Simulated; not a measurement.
**Rb: further runs on a relaxed guess**

This session takes a relaxed cell of Rb and sets out to compute bands, density of states and charges.

Computed with an electronic-structure code (DFT PBE, scalar-relativistic, plane waves, PAW, unless a step's input says otherwise).

## Step 1: The starting structure

It takes space group P4/mmm (No. 123, tetragonal). The conventional cell has a = 8.963 Å, b = 8.963 Å, c = 23.800 Å, α = 90.00°, β = 90.00°, γ = 90.00°. Rb (site symmetry mmm) has 2 Rb at 4.48 Å as nearest neighbours. Rb (site symmetry 4/mmm) has 4 Rb at 4.48 Å as nearest neighbours.

Coordinates:

```xyz
3
Lattice="8.9633 0.0000 0.0000 0.0000 8.9633 0.0000 0.0000 0.0000 23.8000" Properties=species:S:1:pos:R:3 pbc="T T F"
Rb    0.0000    4.4816    7.0000
Rb    4.4816    0.0000    7.0000
Rb    4.4816    4.4816    7.0000
```

The cell was relaxed beforehand at this level, starting from a generated guess, and another structure or a mixture of phases may lie lower. At a tolerance of 0.05 Å it has layer group p4/mmm (No. 61); it has 26.78 Å²/atom, an uncorrected energy of +0.34 eV/atom over the standard state.

Only a and b are periodic; c spans vacuum, so the box's volume, pressure and space group aren't properties of the sheet.

## Step 2: Bands, states and charges

Contents of input.yaml:

```yaml
crystal:
  lattice:
    - [8.9632513829, 0.0, 0.0]
    - [0.0, 8.9632513829, 0.0]
    - [0.0, 0.0, 23.8]
  atoms:
    - { symbol: Rb, position: [0.0, 0.5, 0.2941176471] }
    - { symbol: Rb, position: [0.5, 0.0, 0.2941176471] }
    - { symbol: Rb, position: [0.5, 0.5, 0.2941176471] }
  periodic: [true, true, false]
basis:
  ecutwfc: 420
kpoints:
  mp_grid: { grid: [6, 6, 1] }
  band_path:
    path: [[0.0, 0.0, 0.0], [0.0, 0.5, 0.0], [0.5, 0.5, 0.0], [0.0, 0.0, 0.0]]
    npoints: 14
hamiltonian:
  xc: pbe
scf:
  occupations: { method: gaussian, width: 0.1 }
  n_extra_bands: 7
output:
  forces: true
  stress: true
  eigenvalues: true
  populations: true
  dos: { projected: true, de: 0.02, nscf_kmesh: { grid: [8, 8, 1] } }
  bader: true
  write_density: true
  write_potential: true
  elf: true
  volumetric_format: npy
```

On the command line:

```bash
$ dft run input.yaml --threads 1 --pin off --max-ram 2048MiB --backend cpu --events-out ev --progress --plain --runs-dir out
```

Log:

```text
Warning: RAYON_NUM_THREADS=1 ignored (pool sized by the plan → 1); use --threads N
scf.n_extra_bands = 7 over 14 filled bands (N_el = 27.0): the run solves 21 bands
Engine: dft, aarch64-unknown-linux-gnu
Pseudopotentials: kind: paw
Pseudopotential: Rb, paw, valence charge 9, recommended cutoff 420 eV (normal), Rb.paw
Functional definition: PBE
  parameter kappa = 0.804
  parameter beta = 0.06672455060314922
  exchange = pbe_x(kappa = kappa, mu = beta*pi^2/3)
  correlation = pbe_c(beta = beta)
Crystal: 3 atoms, lattice volume = 1912.089 Å³
Basis set: ecut = 420 eV, 37223 PW (Γ), exchange–correlation on 120×120×320 points (8 copies of the dense FFT grid, shifted against one another)
Bands: 21, of which v1, the nominal top of the filled ones, is band 14 counted from 1 (13 counted from 0)
Symmetry: 16 space group operations
Space group: P4/mmm (ITA 123), of the structure as read, at distance tolerance 1.2e-4 Å
k-points: 10 of 36
Non-local potential: Rb, projectors of the file, l = 0: 3, l = 1: 2, l = 2: 2
PAW form: soft (Blöchl's): semilocal exchange-correlation on the pseudo side does not see the compensation charge
PAW one-centre angular grid: Rb, 110 points (default); XC on 64 Gauss nodes
Initial density: superposition of atomic densities (neutral atoms: chi_scale 0, normalization atom), corrected by the library's trained network
Initial wavefunctions: pseudopotential atomic-orbital guess
Functional: x = pbe(κ = 0.804, μ = 0.2195149727645171), c = pbe(β = 0.06672455060314922)
SCF iter   1: F=—  HF=-9801.038314 eV  |F-HF|=—  |Δ(HF+E_count)|=         —  Δρ=2.58e-4  dr2=1.17e-2  ethr=1.77e-3  ⟨swp⟩=14.4  Hψ=1703  notcnv=0
preconditioner: auto → LDOS  [metal: Δε(μ)=0.033 eV  Ē_g=1.878 eV  σ=0.100 eV  W_gap=0.19  n_scr=74 (ndim 8)  ℏωp=1.5 eV  f_vac=0.716  D(μ)=5.29/eV (n_scr^D=8)  β→1.0]
SCF iter   2: F=—  HF=-9801.040660 eV  |F-HF|=—  |Δ(HF+E_count)|=   2.35e-3  Δρ=1.29e-4  dr2=2.95e-3  ethr=4.34e-5  ⟨swp⟩=2.6  Hψ=404  notcnv=0  defer=11
SCF iter   3: F=—  HF=-9801.041285 eV  |F-HF|=—  |Δ(HF+E_count)|=   6.25e-4  Δρ=7.01e-5  dr2=2.52e-4  ethr=1.09e-5  ⟨swp⟩=2.0  Hψ=204  notcnv=0  defer=11
SCF iter   4: F=—  HF=-9801.041373 eV  |F-HF|=—  |Δ(HF+E_count)|=   8.77e-5  Δρ=1.83e-5  dr2=1.96e-5  ethr=9.31e-7  ⟨swp⟩=3.1  Hψ=329  notcnv=0  defer=11
SCF iter   5: F=—  HF=-9801.041331 eV  |F-HF|=—  |Δ(HF+E_count)|=   4.21e-5  Δρ=7.41e-6  dr2=2.32e-6  ethr=7.27e-8  ⟨swp⟩=3.0  Hψ=327  notcnv=0  defer=14
SCF iter   6: F=—  HF=-9801.041334 eV  |F-HF|=—  |Δ(HF+E_count)|=   2.97e-6  Δρ=2.59e-6  dr2=3.92e-7  ethr=8.58e-9  ⟨swp⟩=3.6  Hψ=338  notcnv=0  defer=14
SCF iter   7: F=-9801.041334 eV  HF=-9801.041334 eV  |F-HF|=5.82e-8  |Δ(HF+E_count)|=   3.49e-7  Δρ=7.95e-7  dr2=2.57e-8  ethr=3.70e-10  ⟨swp⟩=34.1  Hψ=2307  notcnv=0
the search or the solves at the SCF's close seem to have found levels that the self-consistency loop had missed (the run counts 1). By its estimate they hold under 1e-12 electrons; where the run keeps them, the occupations were computed again with them
SCF 1 converged in 7 iterations: F = -9801.041334 eV  dr2 = 2.57e-8
NSCF: frozen V_eff on 43 k-points
NSCF: frozen V_eff on 15 k-points
SCF converged after 7 iterations
Free energy (F): -9801.041334 eV
Harris-Foulkes:  -9801.041334 eV  (|F-HF|=5.82e-8)
Internal energy: -9801.014936 eV  (E = F + TS)
E sigma→0 (E₀):  -9801.028135 eV
Entropy (-TS):   -0.026398 eV (-8.799 meV/atom)
Fermi energy:    -2.313085 eV
--- Per-component energies (eV) ---
  E_band       = -481.351425
  E_kinetic    = 570.707800
  E_local      = -6593.284102  (includes V_loc(G=0)·N_el)
  E_nonlocal   = 521.151372
  E_hartree    = 2767.284017
  E_xc         = -386.321461
  E_vxc        = -403.559736  (∫ρ·V_xc dr)
  E_paw        = -7854.106953  (= ΣΔE_a)
  E_vpaw       = -110.938019  (= ΣTr[D̂ρ^β])
  E_aug_tail   = -0.000003  (compensation charges beyond the density's cutoff)
  E_ewald      = 1173.554393
  E_smearing   = -0.026398  (= −TS)
  E_closure    = -0.000000  (closes the sum)
  Σ components = -9801.041334   (vs F -9801.041334, Δ=0.00e0)
--- Forces (eV/Å), atoms counted from 1 ---
  atom   1  Rb     0.00000000     0.00000000     0.00000000
  atom   2  Rb    -0.00000000     0.00000000     0.00000000
  atom   3  Rb     0.00000000     0.00000000     0.00000000
  max |Σ_I F_I| component: 6.61e-29 eV/Å
--- 2D stress c σ (N/m, compression-positive) ---
        0.001148       0.000000       0.000000
        0.000000       0.001148       0.000000
        0.000000       0.000000       0.000000
  P = ½ c Tr σ = 0.0011 N/m
--- Band table (eV; the first three rows and the last of 10) ---
  k-point 0: bands = ["-31.7013", "-31.7011", "-31.5074", "-15.7998", "-15.7985", "-15.7952", "-15.7952", "-15.7688", "-15.7688", "-15.6131", "-15.5618", "-15.5618", "-3.4154", "-1.5578 (-1.5578°)", "-1.5161 (-1.5164°)", "-1.2135 (-1.2135°)", "-1.2135 (-1.2135°)", "-1.1642 (-1.1642°)", "-0.8625 (-0.8625°)", "-0.6100", "-0.5539"]
  k-point 1: bands = ["-31.7013", "-31.7011", "-31.5075", "-15.7997", "-15.7986", "-15.7951", "-15.7891", "-15.7689", "-15.7688", "-15.6132", "-15.5684", "-15.5618", "-3.3555", "-1.8871 (-1.8871°)", "-1.4782 (-1.4785°)", "-1.2628 (-1.2628°)", "-1.1944 (-1.1944°)", "-0.8917 (-0.8917°)", "-0.6892", "-0.6727", "-0.5583"]
  k-point 2: bands = ["-31.7013", "-31.7012", "-31.5075", "-15.7994", "-15.7987", "-15.7947", "-15.7756", "-15.7692", "-15.7686", "-15.6133", "-15.5831", "-15.5620", "-3.1917", "-2.3276", "-1.3702 (-1.3704°)", "-1.1404 (-1.1404°)", "-1.0832 (-1.0832°)", "-0.9651 (-0.9651°)", "-0.9047 (-0.9048°)", "-0.4546", "-0.4226"]
  k-point 9: bands = ["-31.7012", "-31.7012", "-31.5076", "-15.7988", "-15.7988", "-15.7712", "-15.7689", "-15.7674", "-15.7649", "-15.6138", "-15.5917", "-15.5917", "-2.5204", "-2.3839", "-2.3839", "-1.6761", "-1.0518 (-1.0519°)", "-0.8110 (-0.8111°)", "-0.8110 (-0.8111°)", "-0.4656", "0.1067"]
  ° read free of the cell's end (the report's vacuum.weakly_bound_levels)
--- Löwdin populations: 3 sites ---
  site symbol       q [e]
     0     Rb      8.9530
     1     Rb      8.9530
     2     Rb      8.9928
  spilling = 0.003747 (of n_electrons = 27.000000)
--- Bader charges: 3 sites ---
  site symbol  charge [e]  shift [e]
     0     Rb      0.1088     0.0000
     1     Rb      0.1088     0.0000
     2     Rb     -0.2176     0.0000
  estimated error of the sums over rays = 2.6e-4 e
```

It took 1.9 min on 1 thread of Arm Neoverse V2, shared host; peak memory 1.5 GiB.

Per atom:

```
atom  Löwdin electrons  Bader charge (e)  Bader volume (Å³)
 Rb1              8.95             +0.11               67.2
 Rb2              8.95             +0.11               67.2
 Rb3              8.99             -0.22               88.1
```

From bands.tsv, the levels nearest the Fermi level at the path's corners, in eV from the Fermi level:

```
point  band 13  band 14  band 15  band 16  band 17  band 18
    Γ    -1.10     0.76     0.80     1.10     1.10     1.15
    X    -0.74    -0.25     1.05     1.24     1.25     1.27
    M    -0.21    -0.07    -0.07     0.64     1.26     1.50
    Γ    -1.10     0.76     0.80     1.10     1.10     1.15
```

Counts of states by energy window (eV from the Fermi level), total and by projection:

```csv
from,to,total,Rb 5s
-8,-7,0.00,0.00
-7,-6,0.00,0.00
-6,-5,0.00,0.00
-5,-4,0.00,0.00
-4,-3,0.00,0.00
-3,-2,0.00,0.00
-2,-1,0.25,0.24
-1,0,2.73,2.62
0,1,4.07,2.09
```

The solved bands begin to run out at 1.7 eV, so nothing above is shown.

Below -8 eV lie 24 or so more states.

Density in the ab plane at z = 0.294 (fractional), which holds Rb.

Values in e/Å³, 12 rows by 12 columns:
```
0.00 0.00 0.00 0.01 0.03 0.49 1.42 0.49 0.03 0.01 0.00 0.00
0.00 0.00 0.01 0.01 0.02 0.04 0.08 0.04 0.02 0.01 0.01 0.00
0.01 0.01 0.01 0.01 0.02 0.02 0.02 0.02 0.02 0.01 0.01 0.01
0.06 0.03 0.02 0.02 0.02 0.04 0.07 0.04 0.02 0.02 0.02 0.03
1.47 0.49 0.04 0.02 0.04 0.49 1.44 0.49 0.04 0.02 0.04 0.49
1.02 1.42 0.08 0.02 0.07 1.44 1.15 1.44 0.07 0.02 0.08 1.42
1.47 0.49 0.04 0.02 0.04 0.49 1.44 0.49 0.04 0.02 0.04 0.49
0.06 0.03 0.02 0.02 0.02 0.04 0.07 0.04 0.02 0.02 0.02 0.03
0.01 0.01 0.01 0.01 0.02 0.02 0.02 0.02 0.02 0.01 0.01 0.01
0.00 0.00 0.01 0.01 0.02 0.04 0.08 0.04 0.02 0.01 0.01 0.00
0.00 0.00 0.00 0.01 0.03 0.49 1.42 0.49 0.03 0.01 0.00 0.00
0.00 0.00 0.00 0.01 0.06 1.47 1.02 1.47 0.06 0.01 0.00 0.00
```
Columns run along a and rows up along b, over one cell in 12 and 12 even steps from the bottom left corner. Atoms in the plane (fractional): Rb at (0.00, 0.50), Rb at (0.50, 0.00), Rb at (0.50, 0.50).

ELF in the same plane.

Values, 12 rows by 12 columns:
```
0.10 0.15 0.31 0.12 0.09 0.79 0.86 0.79 0.09 0.12 0.31 0.15
0.22 0.31 0.52 0.51 0.11 0.09 0.20 0.09 0.11 0.51 0.52 0.31
0.06 0.12 0.51 0.76 0.63 0.29 0.18 0.29 0.63 0.76 0.51 0.12
0.24 0.09 0.11 0.63 0.17 0.08 0.16 0.08 0.17 0.63 0.11 0.09
0.86 0.79 0.09 0.29 0.08 0.77 0.86 0.77 0.08 0.29 0.09 0.79
0.01 0.86 0.20 0.18 0.16 0.86 0.03 0.86 0.16 0.18 0.20 0.86
0.86 0.79 0.09 0.29 0.08 0.77 0.86 0.77 0.08 0.29 0.09 0.79
0.24 0.09 0.11 0.63 0.17 0.08 0.16 0.08 0.17 0.63 0.11 0.09
0.06 0.12 0.51 0.76 0.63 0.29 0.18 0.29 0.63 0.76 0.51 0.12
0.22 0.31 0.52 0.51 0.11 0.09 0.20 0.09 0.11 0.51 0.52 0.31
0.10 0.15 0.31 0.12 0.09 0.79 0.86 0.79 0.09 0.12 0.31 0.15
0.06 0.10 0.22 0.06 0.24 0.86 0.01 0.86 0.24 0.06 0.22 0.10
```
Columns run along a and rows up along b, over one cell in 12 and 12 even steps from the bottom left corner. Atoms in the plane (fractional): Rb at (0.00, 0.50), Rb at (0.50, 0.00), Rb at (0.50, 0.50).

Both are smooth PAW fields of the valence electrons: close to the nuclei they are not physical.

## Step 3: Variant: mp_grid.grid [8, 8, 1]

Contents of input.yaml:

```yaml
crystal:
  lattice:
    - [8.9632513829, 0.0, 0.0]
    - [0.0, 8.9632513829, 0.0]
    - [0.0, 0.0, 23.8]
  atoms:
    - { symbol: Rb, position: [0.0, 0.5, 0.2941176471] }
    - { symbol: Rb, position: [0.5, 0.0, 0.2941176471] }
    - { symbol: Rb, position: [0.5, 0.5, 0.2941176471] }
  periodic: [true, true, false]
basis:
  ecutwfc: 420
kpoints:
  mp_grid: { grid: [8, 8, 1] }
hamiltonian:
  xc: pbe
scf:
  occupations: { method: gaussian, width: 0.1 }
output:
  forces: true
  eigenvalues: true
  stress: true
```

On the command line:

```bash
$ dft run input.yaml --threads 1 --pin off --max-ram 2048MiB --backend cpu --events-out ev --progress --plain --runs-dir out
```

Log, cut to the lines that bear on the results:

```text
Warning: RAYON_NUM_THREADS=1 ignored (pool sized by the plan → 1); use --threads N
[...]
Pseudopotentials: kind: paw
Pseudopotential: Rb, paw, valence charge 9, recommended cutoff 420 eV (normal), Rb.paw
Functional definition: PBE
[...]
Crystal: 3 atoms, lattice volume = 1912.089 Å³
Basis set: ecut = 420 eV, 37223 PW (Γ), exchange–correlation on 120×120×320 points (8 copies of the dense FFT grid, shifted against one another)
Bands: 18, of which v1, the nominal top of the filled ones, is band 14 counted from 1 (13 counted from 0)
Symmetry: 16 space group operations
Space group: P4/mmm (ITA 123), of the structure as read, at distance tolerance 1.2e-4 Å
k-points: 15 of 64
[...]
SCF iter   1: F=—  HF=-9801.043987 eV  |F-HF|=—  |Δ(HF+E_count)|=         —  Δρ=2.67e-4  dr2=1.32e-2  ethr=1.77e-3  ⟨swp⟩=12.3  Hψ=2002  notcnv=0
[...]
SCF converged after 7 iterations
Free energy (F): -9801.046815 eV
[...]
E sigma→0 (E₀):  -9801.037041 eV
Entropy (-TS):   -0.019549 eV (-6.516 meV/atom)
Fermi energy:    -2.327738 eV
[...]
--- Forces (eV/Å), atoms counted from 1 ---
  atom   1  Rb     0.00000000     0.00000000     0.00000000
  atom   2  Rb     0.00000000     0.00000000     0.00000000
  atom   3  Rb     0.00000000     0.00000000     0.00000000
[...]
--- 2D stress c σ (N/m, compression-positive) ---
       -0.002845       0.000000       0.000000
        0.000000      -0.002845       0.000000
        0.000000       0.000000       0.000000
  P = ½ c Tr σ = -0.0028 N/m
--- Band table (eV; the first three rows and the last of 15) ---
  k-point 0: bands = ["-31.7019", "-31.7018", "-31.5144", "-15.8004", "-15.7991", "-15.7969", "-15.7969", "-15.7688", "-15.7688", "-15.6198", "-15.5678", "-15.5678", "-3.4167", "-1.5585 (-1.5585°)", "-1.5168 (-1.5171°)", "-1.2143", "-1.2143", "-1.1662"]
[...]
  ° read free of the cell's end (the report's vacuum.weakly_bound_levels)
```

It took 39 s on 1 thread of Arm Neoverse V2, shared host; peak memory 1.2 GiB.

```
    run     ending  energy change  gap (eV)  force (eV/Å)  cycles                  time
 step 2  converged              0      0.00          0.00       7  1.9 min (other work)
variant  converged  -1.8 meV/atom      0.00          0.00       7                  39 s
```

Changing the k-point mesh moves the energy by -1.8 meV/atom. Sampling errors have no fixed sign.

## Step 4: What came out

```
                 quantity                 value
                      gap          none (metal)
states at the Fermi level  4.27 per eV per cell
            Bader charges   Rb -0.22 to +0.11 e
```

**Reading.** There is no gap at this level. Of the projected weight within 0.25 eV of the Fermi level, the largest part is Rb 5s (99 %).
